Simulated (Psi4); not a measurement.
# GeO (SMILES [O]=[Ge]): CAM-B3LYP/cc-pVDZ (density fitting with cc-pvtz-jkfit, sweep point 4)

Aim: the vertical ionisation energy of GeO at CAM-B3LYP/cc-pVDZ (density fitting with cc-pvtz-jkfit, sweep point 4), from 2 runs. 

The results are computed with Psi4 1.11.

4 further runs of the same task are left out: 2 for a known fault of the program, 2 set aside as unsound or not needed.

## 1. Starting point

The species is GeO (2 atoms), meant as a singlet with charge 0. As SMILES, `[O]=[Ge]`. Geometry: a GFN2-xTB relaxation, a rough one for these elements and not checked as a minimum.

Bond lengths: O1–Ge2 1.576 Å.

## 2. A single-point energy at CAM-B3LYP/cc-pVDZ (density fitting with cc-pvtz-jkfit, sweep point 4)

Input file calc.in:

```
memory 1600 MB

molecule system {
  0 1
  O      0.000000     0.000000     0.000000
  Ge     0.000000     0.000000     1.576490
  symmetry c1
}

set {
  puream true
  scf_type df
  dft_radial_points 99
  dft_spherical_points 590
  df_basis_scf cc-pvtz-jkfit
}

energy("cam-b3lyp/cc-pVDZ")
print_variables()
```

Started as:

```console
$ psi4 calc.in calc.out -n 1
```

calc.out (excerpt; [...] marks lines left out):

```text
[...]
  Running in c1 symmetry.
[...]
  Nuclear repulsion =   85.931002373323025
[...]
  Multiplicity = 1
[...]
  Nalpha       = 20
  Nbeta        = 20
[...]
    Number of basis functions: 41
[...]
   @DF-RKS iter   1: -2151.91740581730164   -3.64177e+00   2.20166e-02 ADIIS/DIIS
[...]
   @DF-RKS iter   8: -2152.28918683369875   -5.58975e-09   5.28417e-07 DIIS
[...]
    Orbital Energies [Eh]
    ---------------------
    Doubly Occupied:
       1A   -398.863012     2A    -49.901513     3A    -44.425858
       4A    -44.425858     5A    -44.422309     6A    -19.198709
       7A     -6.330468     8A     -4.504792     9A     -4.504792
      10A     -4.496971    11A     -1.332157    12A     -1.323402
      13A     -1.323402    14A     -1.317922    15A     -1.317922
      16A     -1.000084    17A     -0.521577    18A     -0.381110
      19A     -0.381110    20A     -0.357159
[...]
  @DF-RKS Final Energy: -2152.28918683369875
   => Energetics <=
    Nuclear Repulsion Energy =             85.9310023733230253
    One-Electron Energy =               -3168.7400224924713257
    Two-Electron Energy =                 998.6736112489736570
    DFT Exchange-Correlation Energy =     -68.1537779635241776
    Empirical Dispersion Energy =           0.0000000000000000
    VV10 Nonlocal Energy =                  0.0000000000000000
    Total Energy =                      -2152.2891868336987500
[...]
 Multipole Moments:
 ------------------------------------------------------------------------------------
     Multipole            Electronic (a.u.)      Nuclear  (a.u.)        Total (a.u.)
 ------------------------------------------------------------------------------------
 L = 1.  Multiply by 2.5417464519 to convert [e a0] to [Debye]
 Dipole X            :          0.0000000            0.0000000            0.0000000
 Dipole Y            :          0.0000000            0.0000000            0.0000000
 Dipole Z            :          3.7735705           -2.6350897            1.1384808
 Magnitude           :                                                    1.1384808
[...]
```

Run time: 6 s. Hardware: 1 thread of Intel Xeon Platinum 8259CL at 2.50GHz (Skylake/Cascade Lake), shared host; peak memory 0.42 GiB.

## 3. The doublet cation, same level

Input file calc.dat:

```
memory 1.6 GB

molecule {
  1 2
  O      0.000000     0.000000     0.000000
  Ge     0.000000     0.000000     1.576490
  symmetry c1
}

set {
  basis                cc-pVDZ
  reference            uks
  puream               true
  scf_type             df
  dft_radial_points    99
  dft_spherical_points 590
  df_basis_scf         cc-pvtz-jkfit
  maxiter              150
}

e, wfn = energy("cam-b3lyp", return_wfn=True)
```

Started as:

```console
$ psi4 calc.dat calc.out -n 1
```

calc.out (excerpt; [...] marks lines left out):

```text
[...]
  Running in c1 symmetry.
[...]
  Nuclear repulsion =   85.931002373323025
[...]
  Multiplicity = 2
[...]
  Nalpha       = 20
  Nbeta        = 19
[...]
    Number of basis functions: 41
[...]
   @DF-UKS iter   1: -2151.57044031381429   -3.29481e+00   2.17552e-02 ADIIS/DIIS
[...]
   @DF-UKS iter  11: -2151.88077377510763   -2.41425e-08   3.29660e-07 DIIS
[...]
   @S^2 Observed:                7.611690350E-01
[...]
    Orbital Energies [Eh]
    ---------------------
    Alpha Occupied:
       1A   -399.226194     2A    -50.260630     3A    -44.784666
       4A    -44.784666     5A    -44.783616     6A    -19.565646
       7A     -6.688564     8A     -4.860625     9A     -4.859816
      10A     -4.859816    11A     -1.695762    12A     -1.676971
      13A     -1.676971    14A     -1.675812    15A     -1.675812
      16A     -1.359751    17A     -0.877347    18A     -0.715553
      19A     -0.715553    20A     -0.714290
    Alpha Virtual:
      21A     -0.309202    22A     -0.309202    23A     -0.159545
      24A      0.022411    25A      0.093137    26A      0.093137
[...]
  @DF-UKS Final Energy: -2151.88077377510763
   => Energetics <=
    Nuclear Repulsion Energy =             85.9310023733230253
    One-Electron Energy =               -3154.7212742405363315
    Two-Electron Energy =                 984.8656973025982779
    DFT Exchange-Correlation Energy =     -67.9561992104928692
    Empirical Dispersion Energy =           0.0000000000000000
    VV10 Nonlocal Energy =                  0.0000000000000000
    Total Energy =                      -2151.8807737751080822
[...]
 Multipole Moments:
 ------------------------------------------------------------------------------------
     Multipole            Electronic (a.u.)      Nuclear  (a.u.)        Total (a.u.)
 ------------------------------------------------------------------------------------
 L = 1.  Multiply by 2.5417464519 to convert [e a0] to [Debye]
 Dipole X            :          0.0000000            0.0000000            0.0000000
 Dipole Y            :          0.0000000            0.0000000            0.0000000
 Dipole Z            :          3.7444671           -2.6350897            1.1093773
 Magnitude           :                                                    1.1093773
[...]
```

It took 8.7 s on 1 thread of Intel Xeon Platinum 8259CL at 2.50GHz (Skylake/Cascade Lake), shared host; peak memory 0.42 GiB.

## 4. Summary of results

Level: CAM-B3LYP/cc-pVDZ (density fitting with cc-pvtz-jkfit, sweep point 4).

| quantity | value |
| --- | --- |
| singlet GeO: total energy | -2152.28919 Eh |
| singlet GeO: dipole moment | 2.89 D |
| singlet GeO: HOMO energy | -9.72 eV |
| singlet GeO: LUMO energy | -0.56 eV |
| singlet GeO: HOMO–LUMO gap | 9.15 eV |
| doublet cation: total energy | -2151.88077 Eh |
| doublet cation: HOMO energy (highest over α and β) | -18.92 eV |
| doublet cation: LUMO energy (lowest over α and β) | -12.52 eV |
| doublet cation: ⟨S²⟩ | 0.761 |
| vertical ionisation energy (to the doublet cation) | 11.113 eV |

The vertical ionisation energy comes to 11.11 eV (256 kcal/mol). −ε(HOMO) before ionisation, 9.72 eV, is 1.39 eV below this ionisation energy.
